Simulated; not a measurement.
# HgI3: a trial structure relaxed, part 2 of 3

Aim: relax HgI3 from this start, Cu3Au (L1_2) type (Pm-3m, No. 221), and see where it ends.

DFT PBE, scalar-relativistic, plane waves, PAW. Earlier steps stand in the parts before.

## 3. The relaxation

File input.yaml:

```yaml
crystal:
  lattice:
    - [5.5480861153, 0.0, 0.0]
    - [0.0, 5.5480861153, 0.0]
    - [0.0, 0.0, 5.5480861153]
  atoms:
    - { symbol: Hg, position: [0.0, 0.0, 0.0] }
    - { symbol: I, position: [0.0, 0.5, 0.5] }
    - { symbol: I, position: [0.5, 0.0, 0.5] }
    - { symbol: I, position: [0.5, 0.5, 0.0] }
basis:
  ecutwfc: 420
kpoints:
  mp_grid: { grid: [8, 8, 8] }
hamiltonian:
  xc: pbe
scf:
  occupations: { method: gaussian, width: 0.1 }
output:
  forces: true
  stress: true
  eigenvalues: true
  write_density: true
  write_potential: true
  elf: true
  volumetric_format: npy
relax:
  adjacent_minimum: "off"
  f_tol: 0.01
  max_steps: 80
  cell: { stress_tol: 0.05 }
```

Launch:

```console
dft run input.yaml --threads 1 --pin off --max-ram 2560MiB --backend cpu --events-out ev --progress --plain --runs-dir out
```

The program printed:

```text
Warning: RAYON_NUM_THREADS=1 ignored (pool sized by the plan → 1); use --threads N
Engine: dft, aarch64-unknown-linux-gnu
Pseudopotentials: kind: paw
Pseudopotential: Hg, paw, valence charge 20, recommended cutoff 420 eV (normal), Hg.paw
Pseudopotential: I, paw, valence charge 17, recommended cutoff 420 eV (normal), I.paw
Functional definition: PBE
  parameter kappa = 0.804
  parameter beta = 0.06672455060314922
  exchange = pbe_x(kappa = kappa, mu = beta*pi^2/3)
  correlation = pbe_c(beta = beta)
Crystal: 4 atoms, lattice volume = 170.777 Å³
Basis set: ecut = 420 eV, 3287 PW (Γ), exchange–correlation on 80×80×80 points (8 copies of the dense FFT grid, shifted against one another)
Bands: 43, of which v1, the nominal top of the filled ones, is band 36 counted from 1 (35 counted from 0)
Symmetry: 48 space group operations
Space group: Pm-3m (ITA 221), of the structure as read, at distance tolerance 5.5e-5 Å
k-points: 35 of 512
Non-local potential: Hg, projectors of the file, l = 0: 3, l = 1: 2, l = 2: 2, l = 3: 1
Non-local potential: I, projectors of the file, l = 0: 2, l = 1: 2, l = 2: 2, l = 3: 2
PAW form: soft (Blöchl's): semilocal exchange-correlation on the pseudo side does not see the compensation charge
PAW one-centre angular grid: Hg, 590 points (default); XC on 64 Gauss nodes
PAW one-centre angular grid: I, 590 points (default); XC on 64 Gauss nodes
Initial density: superposition of atomic densities (neutral atoms: chi_scale 0, normalization atom), corrected by the library's trained network
Initial wavefunctions: pseudopotential atomic-orbital guess
Functional: x = pbe(κ = 0.804, μ = 0.2195149727645171), c = pbe(β = 0.06672455060314922)
SCF iter   1: F=—  HF=-36350.356004 eV  |F-HF|=—  |Δ(HF+E_count)|=         —  Δρ=2.82e-3  dr2=5.47e-2  ethr=1.77e-3  ⟨swp⟩=8.4  Hψ=6323  notcnv=0  defer=42
preconditioner: auto → LDOS  [metal: Δε(μ)=0.009 eV  Ē_g=9.401 eV  σ=0.100 eV  W_gap=0.05  n_scr=32 (ndim 8)  ℏωp=16.3 eV  f_vac=0.045  D(μ)=14.44/eV (n_scr^D=170)  β→1.0]
SCF iter   2: F=—  HF=-36350.351059 eV  |F-HF|=—  |Δ(HF+E_count)|=   4.95e-3  Δρ=1.61e-3  dr2=1.34e-2  ethr=7.70e-5  ⟨swp⟩=1.9  Hψ=1891  notcnv=0  defer=48
SCF iter   3: F=—  HF=-36350.349606 eV  |F-HF|=—  |Δ(HF+E_count)|=   1.45e-3  Δρ=1.00e-3  dr2=5.90e-3  ethr=1.88e-5  ⟨swp⟩=1.0  Hψ=1447  notcnv=0  defer=48
SCF iter   4: F=—  HF=-36350.348822 eV  |F-HF|=—  |Δ(HF+E_count)|=   7.83e-4  Δρ=9.63e-5  dr2=2.28e-5  ethr=8.31e-6  ⟨swp⟩=1.6  Hψ=1473  notcnv=0  defer=48
SCF iter   5: F=—  HF=-36350.348883 eV  |F-HF|=—  |Δ(HF+E_count)|=   6.04e-5  Δρ=4.12e-5  dr2=2.14e-6  ethr=3.21e-8  ⟨swp⟩=2.5  Hψ=2069  notcnv=0  defer=48
SCF iter   6: F=—  HF=-36350.348884 eV  |F-HF|=—  |Δ(HF+E_count)|=   6.82e-7  Δρ=2.17e-5  dr2=1.15e-6  ethr=3.01e-9  ⟨swp⟩=2.1  Hψ=2632  notcnv=0  defer=48
SCF iter   7: F=-36350.348883 eV  HF=-36350.348883 eV  |F-HF|=1.14e-8  |Δ(HF+E_count)|=   2.18e-7  Δρ=3.34e-6  dr2=2.94e-8  ethr=1.41e-10  ⟨swp⟩=16.1  Hψ=12299  notcnv=0
SCF 1 converged in 7 iterations: F = -36350.348883 eV  dr2 = 2.94e-8
relax step   1: F+E_penalty+E_count = -36350.34888332 eV  Δ(F+E_penalty+E_count) = +0.000e0 eV  max|allowed force component| = 4.174e-29 eV/Å  Δτ_max = 0.0000 Å  P = -1.905 GPa  Ω = 170.777 Å³  (7 SCF iters, dr2 threshold 1.00e-7 eV, accepted)
Crystal: 4 atoms, lattice volume = 161.248 Å³
Basis set: ecut = 420 eV, 3119 PW (Γ), exchange–correlation on 80×80×80 points (8 copies of the dense FFT grid, shifted against one another)
Initial density: handed on by an earlier stage of this run
Initial wavefunctions: those handed on with the density
iter 1 solved again at ethr=6.91e-5 eV; its pass at ethr=3.10e-3 eV (dr2=4.91e-2 eV) is discarded
SCF iter   1: F=—  HF=-36350.460796 eV  |F-HF|=—  |Δ(HF+E_count)|=         —  Δρ=2.68e-3  dr2=4.71e-2  ethr=6.91e-5  ⟨swp⟩=2.0  Hψ=7055  notcnv=0
preconditioner: auto → LDOS  [metal: Δε(μ)=0.014 eV  Ē_g=9.519 eV  σ=0.100 eV  W_gap=0.08  n_scr=32 (ndim 8)  ℏωp=16.8 eV  f_vac=0.030  D(μ)=13.04/eV (n_scr^D=146)  β→1.0]
SCF iter   2: F=—  HF=-36350.454299 eV  |F-HF|=—  |Δ(HF+E_count)|=   6.50e-3  Δρ=1.41e-3  dr2=6.16e-3  ethr=6.64e-5  ⟨swp⟩=1.3  Hψ=1539  notcnv=0
SCF iter   3: F=—  HF=-36350.453789 eV  |F-HF|=—  |Δ(HF+E_count)|=   5.10e-4  Δρ=1.05e-3  dr2=3.85e-3  ethr=8.68e-6  ⟨swp⟩=2.1  Hψ=2539  notcnv=0
SCF iter   4: F=—  HF=-36350.453206 eV  |F-HF|=—  |Δ(HF+E_count)|=   5.84e-4  Δρ=1.15e-4  dr2=3.10e-5  ethr=5.43e-6  ⟨swp⟩=2.0  Hψ=1812  notcnv=0
SCF iter   5: F=—  HF=-36350.453238 eV  |F-HF|=—  |Δ(HF+E_count)|=   3.27e-5  Δρ=5.90e-5  dr2=6.18e-6  ethr=4.36e-8  ⟨swp⟩=2.1  Hψ=2762  notcnv=0
SCF iter   6: F=-36350.453237 eV  HF=-36350.453237 eV  |F-HF|=2.95e-8  |Δ(HF+E_count)|=   1.50e-6  Δρ=1.24e-5  dr2=3.31e-7  ethr=5.63e-10  ⟨swp⟩=11.7  Hψ=12437  notcnv=0
SCF 2 converged in 6 iterations: F = -36350.453237 eV  dr2 = 3.31e-7
relax step   2: F+E_penalty+E_count = -36350.45323682 eV  Δ(F+E_penalty+E_count) = -1.044e-1 eV  max|allowed force component| = 8.020e-29 eV/Å  Δτ_max = 0.0000 Å  P = -1.528 GPa  Ω = 161.248 Å³  energy of the carried Pulay correction = +1.205e-3 eV  (6 SCF iters, dr2 threshold 4.00e-7 eV, accepted)
Crystal: 4 atoms, lattice volume = 138.385 Å³
Basis set: ecut = 420 eV, 2721 PW (Γ), exchange–correlation on 80×80×80 points (8 copies of the dense FFT grid, shifted against one another)
iter 1 solved again at ethr=3.06e-4 eV; its pass at ethr=3.10e-3 eV (dr2=2.17e-1 eV) is discarded
SCF iter   1: F=—  HF=-36350.586169 eV  |F-HF|=—  |Δ(HF+E_count)|=         —  Δρ=6.15e-3  dr2=2.05e-1  ethr=3.06e-4  ⟨swp⟩=2.6  Hψ=7623  notcnv=0
preconditioner: auto → LDOS  [metal: Δε(μ)=0.018 eV  Ē_g=9.927 eV  σ=0.100 eV  W_gap=0.10  n_scr=32 (ndim 8)  ℏωp=18.1 eV  f_vac=0.011  D(μ)=9.32/eV (n_scr^D=92)  β→1.0]
SCF iter   2: F=—  HF=-36350.550302 eV  |F-HF|=—  |Δ(HF+E_count)|=   3.59e-2  Δρ=3.32e-3  dr2=2.44e-2  ethr=2.89e-4  ⟨swp⟩=2.0  Hψ=2193  notcnv=0
SCF iter   3: F=—  HF=-36350.548497 eV  |F-HF|=—  |Δ(HF+E_count)|=   1.80e-3  Δρ=2.88e-3  dr2=1.93e-2  ethr=3.44e-5  ⟨swp⟩=2.0  Hψ=2841  notcnv=0  defer=1
SCF iter   4: F=—  HF=-36350.544512 eV  |F-HF|=—  |Δ(HF+E_count)|=   3.99e-3  Δρ=2.34e-4  dr2=4.63e-5  ethr=2.71e-5  ⟨swp⟩=2.2  Hψ=2305  notcnv=0  defer=1
SCF iter   5: F=—  HF=-36350.544544 eV  |F-HF|=—  |Δ(HF+E_count)|=   3.22e-5  Δρ=6.78e-5  dr2=5.78e-6  ethr=6.52e-8  ⟨swp⟩=2.3  Hψ=2698  notcnv=0  defer=1
SCF iter   6: F=—  HF=-36350.544545 eV  |F-HF|=—  |Δ(HF+E_count)|=   8.70e-7  Δρ=2.08e-5  dr2=9.96e-7  ethr=8.14e-9  ⟨swp⟩=2.0  Hψ=1942  notcnv=0  defer=1
SCF iter   7: F=-36350.544545 eV  HF=-36350.544545 eV  |F-HF|=5.34e-8  |Δ(HF+E_count)|=   1.25e-7  Δρ=4.70e-6  dr2=8.19e-8  ethr=5.63e-10  ⟨swp⟩=15.5  Hψ=11191  notcnv=0
SCF 3 converged in 7 iterations: F = -36350.544545 eV  dr2 = 8.19e-8
relax step   3: F+E_penalty+E_count = -36350.54454494 eV  Δ(F+E_penalty+E_count) = -9.131e-2 eV  max|allowed force component| = 1.443e-29 eV/Å  Δτ_max = 0.0000 Å  P = +0.696 GPa  Ω = 138.385 Å³  energy of the carried Pulay correction = +4.399e-3 eV  (7 SCF iters, dr2 threshold 4.00e-7 eV, accepted)
Crystal: 4 atoms, lattice volume = 144.807 Å³
Basis set: ecut = 420 eV, 2897 PW (Γ), exchange–correlation on 80×80×80 points (8 copies of the dense FFT grid, shifted against one another)
iter 1 solved again at ethr=4.67e-5 eV; its pass at ethr=3.10e-3 eV (dr2=3.31e-2 eV) is discarded
SCF iter   1: F=—  HF=-36350.557868 eV  |F-HF|=—  |Δ(HF+E_count)|=         —  Δρ=2.34e-3  dr2=3.21e-2  ethr=4.67e-5  ⟨swp⟩=2.0  Hψ=7350  notcnv=0
preconditioner: auto → LDOS  [metal: Δε(μ)=0.022 eV  Ē_g=9.699 eV  σ=0.100 eV  W_gap=0.12  n_scr=32 (ndim 8)  ℏωp=17.7 eV  f_vac=0.019  D(μ)=11.22/eV (n_scr^D=122)  β→1.0]
SCF iter   2: F=—  HF=-36350.553543 eV  |F-HF|=—  |Δ(HF+E_count)|=   4.33e-3  Δρ=1.11e-3  dr2=3.88e-3  ethr=4.52e-5  ⟨swp⟩=1.1  Hψ=1508  notcnv=0
SCF iter   3: F=—  HF=-36350.553181 eV  |F-HF|=—  |Δ(HF+E_count)|=   3.62e-4  Δρ=7.96e-4  dr2=1.96e-3  ethr=5.47e-6  ⟨swp⟩=2.0  Hψ=2522  notcnv=0
SCF iter   4: F=—  HF=-36350.552871 eV  |F-HF|=—  |Δ(HF+E_count)|=   3.10e-4  Δρ=1.25e-4  dr2=3.94e-5  ethr=2.76e-6  ⟨swp⟩=2.0  Hψ=1838  notcnv=0
SCF iter   5: F=—  HF=-36350.552878 eV  |F-HF|=—  |Δ(HF+E_count)|=   7.55e-6  Δρ=5.18e-5  dr2=5.02e-6  ethr=5.55e-8  ⟨swp⟩=2.0  Hψ=2712  notcnv=0
SCF iter   6: F=-36350.552877 eV  HF=-36350.552877 eV  |F-HF|=2.27e-8  |Δ(HF+E_count)|=   9.40e-7  Δρ=8.48e-6  dr2=1.24e-7  ethr=5.63e-10  ⟨swp⟩=11.3  Hψ=12020  notcnv=0
SCF 4 converged in 6 iterations: F = -36350.552877 eV  dr2 = 1.24e-7
relax step   4: F+E_penalty+E_count = -36350.55287721 eV  Δ(F+E_penalty+E_count) = -8.332e-3 eV  max|allowed force component| = 3.320e-30 eV/Å  Δτ_max = 0.0000 Å  P = -0.189 GPa  Ω = 144.807 Å³  energy of the carried Pulay correction = +3.454e-3 eV  (6 SCF iters, dr2 threshold 4.00e-7 eV, accepted)
Crystal: 4 atoms, lattice volume = 143.333 Å³
Basis set: ecut = 420 eV, 2801 PW (Γ), exchange–correlation on 80×80×80 points (8 copies of the dense FFT grid, shifted against one another)
iter 1 solved again at ethr=2.12e-6 eV; its pass at ethr=3.10e-3 eV (dr2=1.51e-3 eV) is discarded
SCF iter   1: F=—  HF=-36350.554236 eV  |F-HF|=—  |Δ(HF+E_count)|=         —  Δρ=4.93e-4  dr2=1.41e-3  ethr=2.12e-6  ⟨swp⟩=2.0  Hψ=7795  notcnv=0
preconditioner: auto → LDOS  [metal: Δε(μ)=0.016 eV  Ē_g=9.817 eV  σ=0.100 eV  W_gap=0.09  n_scr=32 (ndim 8)  ℏωp=17.8 eV  f_vac=0.017  D(μ)=10.88/eV (n_scr^D=122)  β→1.0]
SCF iter   2: F=—  HF=-36350.554037 eV  |F-HF|=—  |Δ(HF+E_count)|=   1.99e-4  Δρ=2.42e-4  dr2=1.84e-4  ethr=1.98e-6  ⟨swp⟩=1.1  Hψ=1508  notcnv=0
SCF iter   3: F=—  HF=-36350.554019 eV  |F-HF|=—  |Δ(HF+E_count)|=   1.80e-5  Δρ=1.79e-4  dr2=9.81e-5  ethr=2.59e-7  ⟨swp⟩=2.0  Hψ=2528  notcnv=0
SCF iter   4: F=—  HF=-36350.554009 eV  |F-HF|=—  |Δ(HF+E_count)|=   1.04e-5  Δρ=2.71e-5  dr2=1.39e-6  ethr=1.38e-7  ⟨swp⟩=2.0  Hψ=1836  notcnv=0
SCF iter   5: F=—  HF=-36350.554012 eV  |F-HF|=—  |Δ(HF+E_count)|=   2.49e-6  Δρ=9.23e-6  dr2=1.57e-7  ethr=1.95e-9  ⟨swp⟩=2.1  Hψ=2319  notcnv=0
SCF iter   6: F=-36350.554012 eV  HF=-36350.554012 eV  |F-HF|=3.57e-10  |Δ(HF+E_count)|=   1.94e-8  Δρ=1.98e-6  dr2=7.87e-9  ethr=1.26e-10  ⟨swp⟩=11.2  Hψ=10082  notcnv=0
SCF 5 converged in 6 iterations: F = -36350.554012 eV  dr2 = 7.87e-9
relax step   5: F+E_penalty+E_count = -36350.55401156 eV  Δ(F+E_penalty+E_count) = -1.134e-3 eV  max|allowed force component| = 3.931e-29 eV/Å  Δτ_max = 0.0000 Å  P = -0.009 GPa  Ω = 143.333 Å³  energy of the carried Pulay correction = +3.668e-3 eV  (6 SCF iters, dr2 threshold 8.97e-8 eV, accepted)
Basis set: ecut = 420 eV, 2801 PW (Γ), exchange–correlation on 72×72×72 points (8 copies of the dense FFT grid, shifted against one another)
Initial wavefunctions: pseudopotential atomic-orbital guess (no wavefunctions were taken with the density)
iter 1 solved again at ethr=6.94e-8 eV; its pass at ethr=3.10e-3 eV (dr2=4.93e-5 eV) is discarded
SCF iter   1: F=—  HF=-36350.550402 eV  |F-HF|=—  |Δ(HF+E_count)|=         —  Δρ=2.19e-4  dr2=1.05e-5  ethr=6.94e-8  ⟨swp⟩=4.2  Hψ=10804  notcnv=0
preconditioner: auto → LDOS  [metal: Δε(μ)=0.019 eV  Ē_g=9.812 eV  σ=0.100 eV  W_gap=0.10  n_scr=32 (ndim 8)  ℏωp=17.8 eV  f_vac=0.014  D(μ)=10.94/eV (n_scr^D=122)  β→1.0]
SCF iter   2: F=—  HF=-36350.550376 eV  |F-HF|=—  |Δ(HF+E_count)|=   2.67e-5  Δρ=5.64e-5  dr2=3.55e-6  ethr=1.47e-8  ⟨swp⟩=2.0  Hψ=2746  notcnv=0
SCF iter   3: F=—  HF=-36350.550383 eV  |F-HF|=—  |Δ(HF+E_count)|=   7.80e-6  Δρ=2.12e-5  dr2=9.45e-7  ethr=5.00e-9  ⟨swp⟩=2.0  Hψ=2723  notcnv=0
SCF iter   4: F=—  HF=-36350.550383 eV  |F-HF|=—  |Δ(HF+E_count)|=   1.48e-7  Δρ=6.87e-6  dr2=1.79e-7  ethr=1.33e-9  ⟨swp⟩=2.0  Hψ=2516  notcnv=0
SCF iter   5: F=—  HF=-36350.550383 eV  |F-HF|=—  |Δ(HF+E_count)|=   1.60e-8  Δρ=3.85e-6  dr2=4.97e-8  ethr=2.52e-10  ⟨swp⟩=1.1  Hψ=1508  notcnv=0
SCF iter   6: F=—  HF=-36350.550383 eV  |F-HF|=—  |Δ(HF+E_count)|=   9.20e-9  Δρ=5.48e-7  dr2=6.41e-10  ethr=7.00e-11  ⟨swp⟩=2.7  Hψ=2501  notcnv=0
SCF iter   7: F=-36350.550383 eV  HF=-36350.550383 eV  |F-HF|=0.00e0  |Δ(HF+E_count)|=  2.11e-10  Δρ=8.90e-8  dr2=1.09e-11  ethr=1.00e-12  ⟨swp⟩=6.7  Hψ=8299  notcnv=0
SCF 6 converged in 7 iterations: F = -36350.550383 eV  dr2 = 1.09e-11
relax step   6: F+E_penalty+E_count = -36350.55038327 eV  Δ(F+E_penalty+E_count) = +3.628e-3 eV  max|allowed force component| = 1.132e-28 eV/Å  Δτ_max = 0.0000 Å  P = -0.016 GPa  Ω = 143.333 Å³  stress off target by 1.62e-2 GPa  SCF on the basis re-selected at this cell (its energy is not comparable with the rows above)  (7 SCF iters)
basis re-selected at this cell: Δ(F+E_penalty+E_count) = +3.628e-3 eV, ΔP = -0.007 GPa vs the last step (what re-selecting the basis moved, of the pressure what is left beyond the Pulay correction that the steps carried, after the strain that the cell walked since its last selection, with what the two solves' SCF thresholds leave and, on support functions, any second-order correction that the steps lacked; it is no measure of the basis error at this ecutwfc). The dense FFT grid was sized anew with the basis: this SCF ran on 36×36×36 points, the steps before it on 40×40×40, so part of this shift can come from that change (see relax.cell in the input reference). This SCF's stress stands 1.62e-2 GPa from its target on what of the cell is left free (relax.cell.stress_tol is 5.00e-2 GPa) and its largest allowed force component is 1.13e-28 eV/Å (relax.f_tol is 1.00e-2 eV/Å): within both
SCF converged after 7 iterations
Free energy (F): -36350.550383 eV
Harris-Foulkes:  -36350.550383 eV  (|F-HF|=0.00e0)
Internal energy: -36350.495673 eV  (E = F + TS)
E sigma→0 (E₀):  -36350.523028 eV
Entropy (-TS):   -0.054711 eV (-13.678 meV/atom)
Fermi energy:    7.045668 eV
--- Per-component energies (eV) ---
  E_band       = -1590.342640
  E_kinetic    = 1168.132235
  E_local      = -8482.335745  (includes V_loc(G=0)·N_el)
  E_nonlocal   = -202.897591
  E_hartree    = 4127.391897
  E_xc         = -601.771609
  E_vxc        = -643.973031  (∫ρ·V_xc dr)
  E_paw        = -24388.892167  (= ΣΔE_a)
  E_vpaw       = -1684.053356  (= ΣTr[D̂ρ^β])
  E_aug_tail   = 0.000911  (compensation charges beyond the density's cutoff)
  E_ewald      = -7970.123603
  E_smearing   = -0.054711  (= −TS)
  E_closure    = 0.000000  (closes the sum)
  Σ components = -36350.550383   (vs F -36350.550383, Δ=0.00e0)
--- Forces (eV/Å), atoms counted from 1 ---
  atom   1  Hg    -0.00000000    -0.00000000     0.00000000
  atom   2  I      0.00000000    -0.00000000     0.00000000
  atom   3  I      0.00000000     0.00000000    -0.00000000
  atom   4  I     -0.00000000     0.00000000    -0.00000000
  max |Σ_I F_I| component: 5.21e-29 eV/Å
--- Stress (GPa, compression-positive) ---
       -0.016206       0.000000       0.000000
        0.000000      -0.016206       0.000000
        0.000000       0.000000      -0.016206
  P = ⅓ Tr σ = -0.0162 GPa (-0.162 kbar)
--- Band table (eV; the first three rows and the last of 35) ---
  k-point 0: bands = ["-106.1700", "-54.6332", "-54.6332", "-54.6332", "-37.6256", "-37.6228", "-37.6228", "-37.6148", "-37.6148", "-37.6148", "-37.6084", "-37.6084", "-37.6084", "-37.5793", "-37.5793", "-37.5789", "-37.5789", "-37.5789", "-37.5762", "-5.8485", "-4.3656", "-4.3656", "1.9274", "1.9274", "1.9274", "1.9371", "1.9371", "3.6111", "3.6111", "3.6111", "5.0953", "5.9881", "5.9881", "5.9881", "7.1408", "7.1408", "7.1408", "12.3081", "13.0298", "13.0298", "13.5596", "13.5596", "13.5596"]
  k-point 1: bands = ["-106.1700", "-54.6332", "-54.6332", "-54.6332", "-37.6256", "-37.6229", "-37.6228", "-37.6148", "-37.6146", "-37.6146", "-37.6087", "-37.6087", "-37.6085", "-37.5793", "-37.5792", "-37.5789", "-37.5789", "-37.5789", "-37.5763", "-5.8057", "-4.4268", "-4.3615", "1.9098", "1.9098", "1.9231", "1.9277", "1.9406", "3.5697", "3.6911", "3.6911", "5.2295", "5.9416", "5.9416", "5.9492", "7.0594", "7.0627", "7.0627", "12.4783", "12.7113", "13.2746", "13.2746", "13.2802", "13.6078"]
  k-point 2: bands = ["-106.1700", "-54.6332", "-54.6332", "-54.6332", "-37.6253", "-37.6232", "-37.6228", "-37.6148", "-37.6139", "-37.6139", "-37.6094", "-37.6094", "-37.6085", "-37.5793", "-37.5789", "-37.5789", "-37.5789", "-37.5789", "-37.5766", "-5.6841", "-4.5925", "-4.3515", "1.8703", "1.8703", "1.8889", "1.9284", "1.9496", "3.5178", "3.9131", "3.9131", "5.4151", "5.7503", "5.7503", "5.8611", "6.9428", "6.9428", "7.0302", "11.7291", "12.8411", "12.8411", "13.1627", "13.7414", "13.9779"]
  k-point 34: bands = ["-106.1700", "-54.6332", "-54.6332", "-54.6332", "-37.6239", "-37.6239", "-37.6239", "-37.6120", "-37.6120", "-37.6120", "-37.6113", "-37.6113", "-37.6113", "-37.5798", "-37.5784", "-37.5784", "-37.5781", "-37.5781", "-37.5781", "-4.8496", "-4.8496", "-4.8496", "1.9646", "1.9646", "1.9715", "1.9715", "1.9715", "2.6444", "3.4774", "3.4774", "3.4774", "4.8866", "7.2944", "7.2944", "7.3512", "7.3512", "7.3512", "13.9545", "13.9545", "13.9545", "14.2552", "14.2552", "14.2552"]
--- Relaxed structure (5 steps of the walk, 5 accepted, 1 SCFs on fresh bases) ---
  F+E_penalty+E_count = -36350.55038327 eV   max|allowed force component| = 1.132e-28 eV/Å   (the final SCF, on the basis selected at the relaxed cell)
  cell:  # Å, volume = 143.3331 Å³
    - [5.233378897402226, -2.279017100858229e-33, 1.6049416203226967e-33]
    - [-2.279017100858229e-33, 5.233378897402226, 0.0]
    - [1.8617322795743282e-33, -5.135813185032629e-34, 5.233378897402226]
  atoms:
    - { symbol: Hg, position: [1.4463921357320471e-36, -1.0847940986627526e-36, 2.8927842627542617e-36] }
    - { symbol: I, position: [7.231960654215845e-36, 0.49999999999999994, 0.49999999999999994] }
    - { symbol: I, position: [0.49999999999999994, -6.87036262559726e-36, 0.49999999999999994] }
    - { symbol: I, position: [0.49999999999999994, 0.49999999999999994, 4.339176394248475e-36] }
```

Wall time 2.9 min (1 thread of Arm Neoverse N1, shared host); peak memory 0.51 GiB.

The steps of the relaxation:

```csv
step,E - E(step 1) (eV/cell),largest force component (eV/Å),pressure (GPa),volume (Å³)
1,0.0000,0.0000,-1.91,170.78
2,-0.1044,0.0000,-1.53,161.25
3,-0.1957,0.0000,0.70,138.38
4,-0.2040,0.0000,-0.19,144.81
5,-0.2051,0.0000,-0.01,143.33
6,-0.2015,0.0000,-0.02,143.33
```

Step 1 is the start. Step 6 repeats the geometry before it on a plane-wave basis chosen anew for that cell, so its energy need not be comparable with the rows above.

|  | before | after | change |
| --- | --- | --- | --- |
| a (Å) | 5.548 | 5.233 | -5.7 % |
| b (Å) | 5.548 | 5.233 | -5.7 % |
| c (Å) | 5.548 | 5.233 | -5.7 % |
| volume (Å³/atom) | 42.69 | 35.83 | -16.1 % |
| shortest distance (Å) | 3.923 | 3.701 | -5.7 % |
| space group (0.01 Å) | Pm-3m | Pm-3m | same |

Forces and stress were held to the start's 48 operations: a distortion of lower symmetry was not tested.

Density in a lattice plane of the grid's cell (edges 5.23 and 5.23 Å, at 1.000 of the third edge), which holds Hg and I.

Ten even steps from '0' (0.01 e/Å³) to '9' (18.00 e/Å³):
```
764200000000000000000246
432100000000000000000123
110000000000000000000001
000000000000000000000000
000000000000000000000000
000000000000000000000000
000000000000000000000000
000000000012321000000000
000000000136863100000000
000000000148984100000000
000000000136863100000000
000000000012321000000000
000000000000000000000000
000000000000000000000000
000000000000000000000000
000000000000000000000000
110000000000000000000001
432100000000000000000123
764200000000000000000246
985210000000000000001258
```
Columns run along the first of these edges and rows up along the second, over one cell in 24 and 20 even steps from the bottom left corner. Atoms in the plane (fractional): Hg at (0.00, 0.00), I at (0.50, 0.50).

ELF in the same plane.

Ten even steps from '0' (0.00) to '9' (0.81):
```
876554321000000012345567
666543210000000001234566
555432110112221101123455
443321112356665321112334
333211125788888752111233
221101368888888886310112
000013688877777888631000
000025888765456788852000
000136887642224678863100
000137888633533688873100
000136887642224678863100
000025888765456788852000
000013688877777888631000
221101368888888886310112
333211125788888752111233
443321112356665321112334
555432110112221101123455
666543210000000001234566
876554321000000012345567
986654321000000012345668
```
Columns run along the first of these edges and rows up along the second, over one cell in 24 and 20 even steps from the bottom left corner. Atoms in the plane (fractional): Hg at (0.00, 0.00), I at (0.50, 0.50).

Both are smooth fields of the valence electrons: close to the nuclei they are not physical.

Maxima of ELF outside the ion cores: 0.74 beside I, off the lines to its neighbours, 1.3 Å from I.

(Continued in part 3 of 3.)
